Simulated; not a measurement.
# ZnCd2Se2S: further runs on a relaxed guess

This session takes a relaxed cell of ZnCd2Se2S and sets out to get the carriers' masses and repeat the electronic structure at other levels of theory.

Method: DFT PBE, scalar-relativistic, plane waves, PAW, unless a step names another level, in the unnamed code.

**1. The system as given**

It takes space group R3m (No. 160, trigonal). The conventional cell has a = 4.201 Å, b = 4.201 Å, c = 31.093 Å, α = 90.00°, β = 90.00°, γ = 120.00°. Zn (site symmetry 3m) is surrounded by 4 Se at 2.48 to 2.54 Å. Cd (site symmetry 3m) has 1 S at 2.56 Å and 3 Se at 2.64 Å as nearest neighbours. Cd (site symmetry 3m) has 3 S at 2.57 Å and 1 Se at 2.68 Å as nearest neighbours. Se (site symmetry 3m) is surrounded by 1 Zn at 2.48 Å and 3 Cd at 2.64 Å. Se (site symmetry 3m) is surrounded by 3 Zn at 2.54 Å and 1 Cd at 2.68 Å. Around S (site symmetry 3m) lie 4 Cd at 2.56 to 2.57 Å.

Structure file:

```
Zn Cd Se S
1.0
     2.10043    1.21268   10.36447
    -2.10043    1.21268   10.36447
     0.00000   -2.42537   10.36447
Zn Cd Se S
1 2 2 1
Cartesian
  0.0000 0.0000 22.8707
  0.0000 0.0000 5.6558
  0.0000 0.0000 29.7953
  0.0000 0.0000 25.3534
  0.0000 0.0000 1.3838
  0.0000 0.0000 8.2114
```

It is the end of an earlier relaxation with the same method, from a generated guess; it is a trial structure. At a tolerance of 0.02 Å it has space group R3m (No. 160); it has 26.40 Å³/atom, an uncorrected energy of -0.65 eV/atom over the elements and, on its mesh, gap 0.67 eV.

**2. Seeking the band edges over the whole zone**

File input.yaml:

```yaml
crystal:
  lattice:
    - [2.1004301626, 1.2126839198, 10.3644682661]
    - [-2.1004301626, 1.2126839198, 10.3644682661]
    - [0.0, -2.4253678396, 10.3644682661]
  atoms:
    - { symbol: Zn, position: [0.735548256, 0.735548256, 0.735548256] }
    - { symbol: Cd, position: [0.1818963285, 0.1818963285, 0.1818963285] }
    - { symbol: Cd, position: [0.9582504866, 0.9582504866, 0.9582504866] }
    - { symbol: Se, position: [0.8153942494, 0.8153942494, 0.8153942494] }
    - { symbol: Se, position: [0.0445060175, 0.0445060175, 0.0445060175] }
    - { symbol: S, position: [0.2640877743, 0.2640877743, 0.2640877743] }
basis:
  ecutwfc: 420
kpoints:
  mp_grid: { grid: [6, 6, 6] }
  band_path: { path: [VBM, CBM], npoints: 2 }
hamiltonian:
  xc: pbe
scf:
  occupations: { method: gaussian, width: 0.02 }
output:
  forces: false
  stress: false
  eigenvalues: true
checkpoint:
  read: start.run
  write: ck
  compress: false
  write_wavefunctions: false
  write_every: 100000
```

Run with:

```
$ dft run input.yaml --threads 1 --pin off --max-ram 2560MiB --backend cpu --events-out ev --progress --plain --runs-dir out
```

Log, shortened:

```text
Warning: checkpoint.read: basis.xc_grid differs: saved 2, current 1 (points along each axis for each point of the dense box; where the key is left out runs that use forces, runs that use the stress, dielectric runs by a finite field, finite-displacement phonons, runs of [...]
Warning: RAYON_NUM_THREADS=1 ignored (pool sized by the plan → 1); use --threads N
[...]
Pseudopotentials: kind: paw
Pseudopotential: Zn, paw, valence charge 12, recommended cutoff 420 eV (normal), Zn.paw
Pseudopotential: Cd, paw, valence charge 20, recommended cutoff 420 eV (normal), Cd.paw
Pseudopotential: Se, paw, valence charge 16, recommended cutoff 420 eV (normal), Se.paw
Pseudopotential: S, paw, valence charge 6, recommended cutoff 420 eV (normal), S.paw
Functional definition: PBE
[...]
Crystal: 6 atoms, lattice volume = 158.400 Å³
Basis set: ecut = 420 eV, 3047 PW (Γ), FFT grids on a1−a3, a2−a3, a3
Bands: 54, of which v1, the nominal top of the filled ones, is band 45 counted from 1 (44 counted from 0)
Symmetry: 6 space group operations
Space group: R3m (ITA 160), of the structure as read, at distance tolerance 5.4e-5 Å
k-points: 32 of 216 (time reversal used)
[...]
SCF iter   1: F=—  HF=-31672.047091 eV  |F-HF|=—  |Δ(HF+E_count)|=         —  Δρ=2.48e-6  dr2=1.32e-8  ethr=1.05e-7  ⟨swp⟩=3.0  Hψ=10925  notcnv=0
[...]
SCF iter   2: F=-31672.047091 eV  HF=-31672.047091 eV  |F-HF|=1.09e-8  |Δ(HF+E_count)|=   1.73e-8  Δρ=1.54e-6  dr2=5.18e-9  ethr=1.47e-11  ⟨swp⟩=5.2  Hψ=5574  notcnv=0
[...]
NSCF: frozen V_eff on 32 k-points
NSCF: frozen V_eff on 32 k-points
NSCF: frozen V_eff on 32 k-points
NSCF: frozen V_eff on 3 k-points
NSCF: frozen V_eff on 3 k-points
NSCF: frozen V_eff on 3 k-points
NSCF: frozen V_eff on 3 k-points
NSCF: frozen V_eff on 3 k-points
NSCF: frozen V_eff on 3 k-points
NSCF: frozen V_eff on 3 k-points
NSCF: frozen V_eff on 3 k-points
SCF converged after 2 iterations
Free energy (F): -31672.047091 eV
[...]
E sigma→0 (E₀):  -31672.047091 eV
Fermi energy:    6.951388 eV
[...]
--- Band table (eV; the first three rows and the last of 32) ---
[...]
```

Wall time 23 s (1 thread of AMD EPYC 9R45 (Zen 5), shared host); peak memory 0.53 GiB.

start.run is the saved state of the run that this one goes on from.

**3. Eigenvalues a small step from each edge**

Changes to input.yaml since step 2:

```diff
@@ -16,3 +16,2 @@
   mp_grid: { grid: [6, 6, 6] }
-  band_path: { path: [VBM, CBM], npoints: 2 }
 hamiltonian:
@@ -25,2 +24,35 @@
   eigenvalues: true
+  eigenstates:
+    kpoints:
+      - [0.0, 0.0, 0.0]
+      - [0.006685877, -0.006685877, 0.0]
+      - [-0.006685877, 0.006685877, 0.0]
+      - [0.003860093, 0.003860093, -0.007720186]
+      - [-0.003860093, -0.003860093, 0.007720186]
+      - [0.032991127, 0.032991127, 0.032991127]
+      - [-0.032991127, -0.032991127, -0.032991127]
+      - [0.007457127, -0.001998131, -0.005458996]
+      - [-0.007457127, 0.001998131, 0.005458996]
+      - [0.028055879, 0.018600621, 0.02332825]
+      - [-0.028055879, -0.018600621, -0.02332825]
+      - [0.026057748, 0.026057748, 0.017869254]
+      - [-0.026057748, -0.026057748, -0.017869254]
+      - [0.025136155, 0.017415969, 0.014590185]
+      - [-0.025136155, -0.017415969, -0.014590185]
+      - [0.0, 0.0, 0.0]
+      - [0.006685877, -0.006685877, 0.0]
+      - [-0.006685877, 0.006685877, 0.0]
+      - [0.003860093, 0.003860093, -0.007720186]
+      - [-0.003860093, -0.003860093, 0.007720186]
+      - [0.032991127, 0.032991127, 0.032991127]
+      - [-0.032991127, -0.032991127, -0.032991127]
+      - [0.007457127, -0.001998131, -0.005458996]
+      - [-0.007457127, 0.001998131, 0.005458996]
+      - [0.028055879, 0.018600621, 0.02332825]
+      - [-0.028055879, -0.018600621, -0.02332825]
+      - [0.026057748, 0.026057748, 0.017869254]
+      - [-0.026057748, -0.026057748, -0.017869254]
+      - [0.025136155, 0.017415969, 0.014590185]
+      - [-0.025136155, -0.017415969, -0.014590185]
+    e_range: [-2.172819, 2.172819]
 checkpoint:
```

Run with:

```
$ dft run input.yaml --threads 1 --pin off --max-ram 2560MiB --backend cpu --events-out ev --progress --plain --runs-dir out
```

Log, shortened:

```text
[...]
NSCF: frozen V_eff on 30 k-points
SCF converged after 2 iterations
Free energy (F): -31672.047091 eV
[...]
E sigma→0 (E₀):  -31672.047091 eV
Fermi energy:    6.951388 eV
[...]
--- Band table (eV; the first three rows and the last of 32) ---
[...]
```

It took 14 s on 1 thread of AMD EPYC 9R45 (Zen 5), shared host; peak memory 0.53 GiB.

The search puts the valence top at k = (0.000, 0.000, 0.000) and the conduction bottom at (0.000, 0.000, 0.000), 0.67 eV apart.

Effective masses from the curvature, by central differences over 0.02 1/Å, in electron masses along Cartesian directions (n/a: flat, of the wrong sign, or not an extremum):

| carrier | band | x | y | z | [110] | [101] | [011] | [111] |
| --- | --- | --- | --- | --- | --- | --- | --- | --- |
| hole | 45 | 1.40 | 1.41 | 2.70 | 1.41 | 1.86 | 1.57 | 1.88 |
| hole | 44 | 0.09 | 0.09 | 2.70 | 0.09 | 0.17 | 0.18 | 0.13 |
| electron | 46 | 0.08 | 0.08 | 0.09 | 0.08 | 0.09 | 0.09 | 0.08 |

Spin-orbit coupling is left out. With atoms this heavy it splits and remixes the bands at the edges, so these masses, of holes above all, would change.

**4. The same geometry with HSE06**

File input.yaml:

```yaml
crystal:
  lattice:
    - [2.1004301626, 1.2126839198, 10.3644682661]
    - [-2.1004301626, 1.2126839198, 10.3644682661]
    - [0.0, -2.4253678396, 10.3644682661]
  atoms:
    - { symbol: Zn, position: [0.735548256, 0.735548256, 0.735548256] }
    - { symbol: Cd, position: [0.1818963285, 0.1818963285, 0.1818963285] }
    - { symbol: Cd, position: [0.9582504866, 0.9582504866, 0.9582504866] }
    - { symbol: Se, position: [0.8153942494, 0.8153942494, 0.8153942494] }
    - { symbol: Se, position: [0.0445060175, 0.0445060175, 0.0445060175] }
    - { symbol: S, position: [0.2640877743, 0.2640877743, 0.2640877743] }
basis:
  ecutwfc: 420
kpoints:
  mp_grid: { grid: [6, 6, 6] }
  band_path:
    path:
      - [[0.0, 0.0, 0.0], [-0.5, -0.5, -0.5], [-0.5, -0.17579329, -0.82420671]]
      - [[-0.17579329, 0.17579329, -0.5], [0.0, 0.0, -0.5], [0.0, 0.0, 0.0], [0.0, 0.33789664, -0.33789664]]
      - [[-0.33789664, 0.0, -0.66210336], [-0.5, 0.0, -0.5], [0.0, 0.0, 0.0]]
    npoints: 4
hamiltonian:
  xc: hse06
scf:
  occupations: { method: gaussian, width: 0.02 }
output:
  forces: true
  stress: true
  eigenvalues: true
  populations: true
  dos: { projected: true, de: 0.02 }
  bader: false
  write_density: true
  write_potential: true
  elf: true
  volumetric_format: npy
```

Run with:

```
$ dft run input.yaml --threads 1 --pin off --max-ram 2560MiB --backend cpu --events-out ev --progress --plain --runs-dir out
```

Log:

```text
Warning: output.stress: scf.convergence.dr2_threshold = 1e-7 eV (the SCF's general default) is looser than the 6e-10 eV advised for a printed stress (1e-10 eV for each atom of the cell: 6). What an SCF threshold leaves in a stress goes as its square root, and in the free energy as the threshold itself, and one threshold admits the most on a small cell: of the crystals measured, under no hybrid functional and no lock of the moments, on runs that ended without the residual-converged pass, on stresses that held no estimate of that error, the worst erred by over 100 MPa in a component at 1e-7 eV an atom and by under 5 at 1e-10. Set scf.convergence.dr2_threshold to 6e-10 eV or tighter. The threshold is an SCF's pass mark: one that does not reach it within its budget of iterations ends unconverged, or closes short of it on a stop that the run arms, and scf.convergence.dr2_threshold's page says what that costs each kind of run
Warning: output.stress: scf.exx.energy_threshold = 1e-6 eV is looser than the 6e-8 eV advised for a stress under a hybrid functional (1e-8 eV for each atom of the cell: 6). Every SCF of the exchange loop can meet its threshold on dr2 while the loop round them stops early: no threshold on dr2 bounds what that leaves in the stress. Set scf.exx.energy_threshold to 6e-8 eV or tighter. The threshold is the loop's pass mark: a loop that does not reach it within its budget of cycles ends unconverged, and scf.exx.energy_threshold's page has the law
Warning: RAYON_NUM_THREADS=1 ignored (pool sized by the plan → 1); use --threads N
basis.fft_grid_basis auto: the FFT boxes are laid along the combinations [[1, -1, 0], [0, 1, 0], [0, -1, 1]] of the cell's own vectors, 4.201, 10.644 and 4.201 Å long. The dense box has 30×72×30 points. Along the cell's own vectors, as sized, it would have 72×72×72, 5.76 times as many. Of the 6 symmetry operations that the crystal satisfies within crystal.symmetry.tolerance (time reversal apart; of a slab, those that keep its plane) the dense box along the cell's own vectors carries 6, and the one as laid loses 4 of those. basis.fft_grid_basis: typed keeps the cell's own vectors: state it where this run's energies or levels are differenced outside the engine with another run's, or held beside a run that keeps those vectors. Those combinations have planes normal to reciprocal vector 3, as the cell's own vectors have. Each planar average written beside output.write_density, output.write_potential has a row for each plane of the box: 30. The volumetric files lie along those combinations, not along the cell's own vectors: a cube or XSF file states them, and fields.json those of NumPy files.
Engine: dft, x86_64-unknown-linux-gnu
Pseudopotentials: kind: paw
Pseudopotential: Zn, paw, valence charge 12, recommended cutoff 420 eV (normal), Zn.paw
Pseudopotential: Cd, paw, valence charge 20, recommended cutoff 420 eV (normal), Cd.paw
Pseudopotential: Se, paw, valence charge 16, recommended cutoff 420 eV (normal), Se.paw
Pseudopotential: S, paw, valence charge 6, recommended cutoff 420 eV (normal), S.paw
Functional definition: HSE06
  parameter a = 0.25
  parameter omega = 0.11/bohr
  exchange = pbe_x - a*pbe_x_sr(omega) + a*exact_x_sr(omega)
  correlation = pbe_c
Crystal: 6 atoms, lattice volume = 158.400 Å³
Basis set: ecut = 420 eV, 3047 PW (Γ), FFT grids on a1−a2, a2, −a2+a3, exchange–correlation on 60×144×60 points (8 copies of the dense FFT grid, shifted against one another)
Bands: 54, of which v1, the nominal top of the filled ones, is band 45 counted from 1 (44 counted from 0)
Symmetry: 6 space group operations
Space group: R3m (ITA 160), of the structure as read, at distance tolerance 5.4e-5 Å
k-points: 32 of 216 (time reversal used)
Non-local potential: Zn, projectors of the file, l = 0: 2, l = 1: 2, l = 2: 3, l = 3: 1
Non-local potential: Cd, projectors of the file, l = 0: 3, l = 1: 2, l = 2: 2, l = 3: 1
Non-local potential: Se, projectors of the file, l = 0: 2, l = 1: 2, l = 2: 3, l = 3: 1
Non-local potential: S, projectors of the file, l = 0: 2, l = 1: 2, l = 2: 2
PAW form: soft (Blöchl's): semilocal exchange-correlation on the pseudo side does not see the compensation charge
PAW frozen core: Zn, regenerated for the run's functional, and the local potential with it (the file was generated under x = pbe(κ = 0.804, μ = 0.2195149727645171), c = pbe(β = 0.06672455060314922))
PAW frozen core: Cd, regenerated for the run's functional, and the local potential with it (the file was generated under x = pbe(κ = 0.804, μ = 0.2195149727645171), c = pbe(β = 0.06672455060314922))
PAW frozen core: Se, regenerated for the run's functional, and the local potential with it (the file was generated under x = pbe(κ = 0.804, μ = 0.2195149727645171), c = pbe(β = 0.06672455060314922))
PAW frozen core: S, regenerated for the run's functional, and the local potential with it (the file was generated under x = pbe(κ = 0.804, μ = 0.2195149727645171), c = pbe(β = 0.06672455060314922))
PAW one-centre angular grid: Zn, 590 points (default); XC on 64 Gauss nodes
PAW one-centre angular grid: Cd, 590 points (default); XC on 64 Gauss nodes
PAW one-centre angular grid: Se, 590 points (default); XC on 64 Gauss nodes
PAW one-centre angular grid: S, 110 points (default); XC on 64 Gauss nodes
Initial density: superposition of atomic densities (neutral atoms: chi_scale 0, normalization atom), corrected by the library's trained network
Initial wavefunctions: pseudopotential atomic-orbital guess
Functional: x = pbe(κ = 0.804, μ = 0.2195149727645171), c = pbe(β = 0.06672455060314922), warm-up for x = pbe(κ = 0.804, μ = 0.2195149727645171) + 0.25 (exact − pbe) at short range (hse, ω = 0.20786987370883472 Å⁻¹), c = pbe(β = 0.06672455060314922); HSE06 as pw.x's `hse` composes it (authors' and Libxc's form: `xc: wpbeh`)
SCF iter   1: F=—  HF=-31672.046999 eV  |F-HF|=—  |Δ(HF+E_count)|=         —  Δρ=1.40e-3  dr2=4.93e-3  ethr=1.77e-3  ⟨swp⟩=9.9  Hψ=7519  notcnv=0
preconditioner: auto → none  [insulator: Δε(μ)=0.646 eV  Ē_g=11.209 eV  σ=0.020 eV  W_gap=1.00  n_scr=44 (ndim 8)  ℏωp=21.7 eV  f_vac=0.165  D(μ)=0.00/eV (n_scr^D=0)]
SCF iter   2: F=—  HF=-31672.046406 eV  |F-HF|=—  |Δ(HF+E_count)|=   5.93e-4  Δρ=7.97e-4  dr2=1.91e-3  ethr=5.48e-6  ⟨swp⟩=6.0  Hψ=5428  notcnv=0  defer=15
iter 3 solved again at ethr=1.73e-7 eV; its pass at ethr=2.12e-6 eV (dr2=1.56e-4 eV) is discarded
SCF iter   3: F=—  HF=-31672.045948 eV  |F-HF|=—  |Δ(HF+E_count)|=   4.58e-4  Δρ=1.96e-4  dr2=1.57e-4  ethr=1.73e-7  ⟨swp⟩=2.0  Hψ=7506  notcnv=0
SCF iter   4: F=-31672.046011 eV  HF=-31672.045979 eV  |F-HF|=3.19e-5  |Δ(HF+E_count)|=   3.05e-5  Δρ=1.17e-4  dr2=1.84e-5  ethr=1.73e-7  ⟨swp⟩=3.3  Hψ=3428  notcnv=0  defer=1
SCF 1 stopped early in 4 iterations: F = -31672.046011 eV  dr2 = 1.84e-5
```

Run time: 6.6 min. Hardware: 1 thread of AMD EPYC 9R45 (Zen 5), shared host.

Time ran out before the run ended; nothing from it is used below.

[end of part 1 of 2]
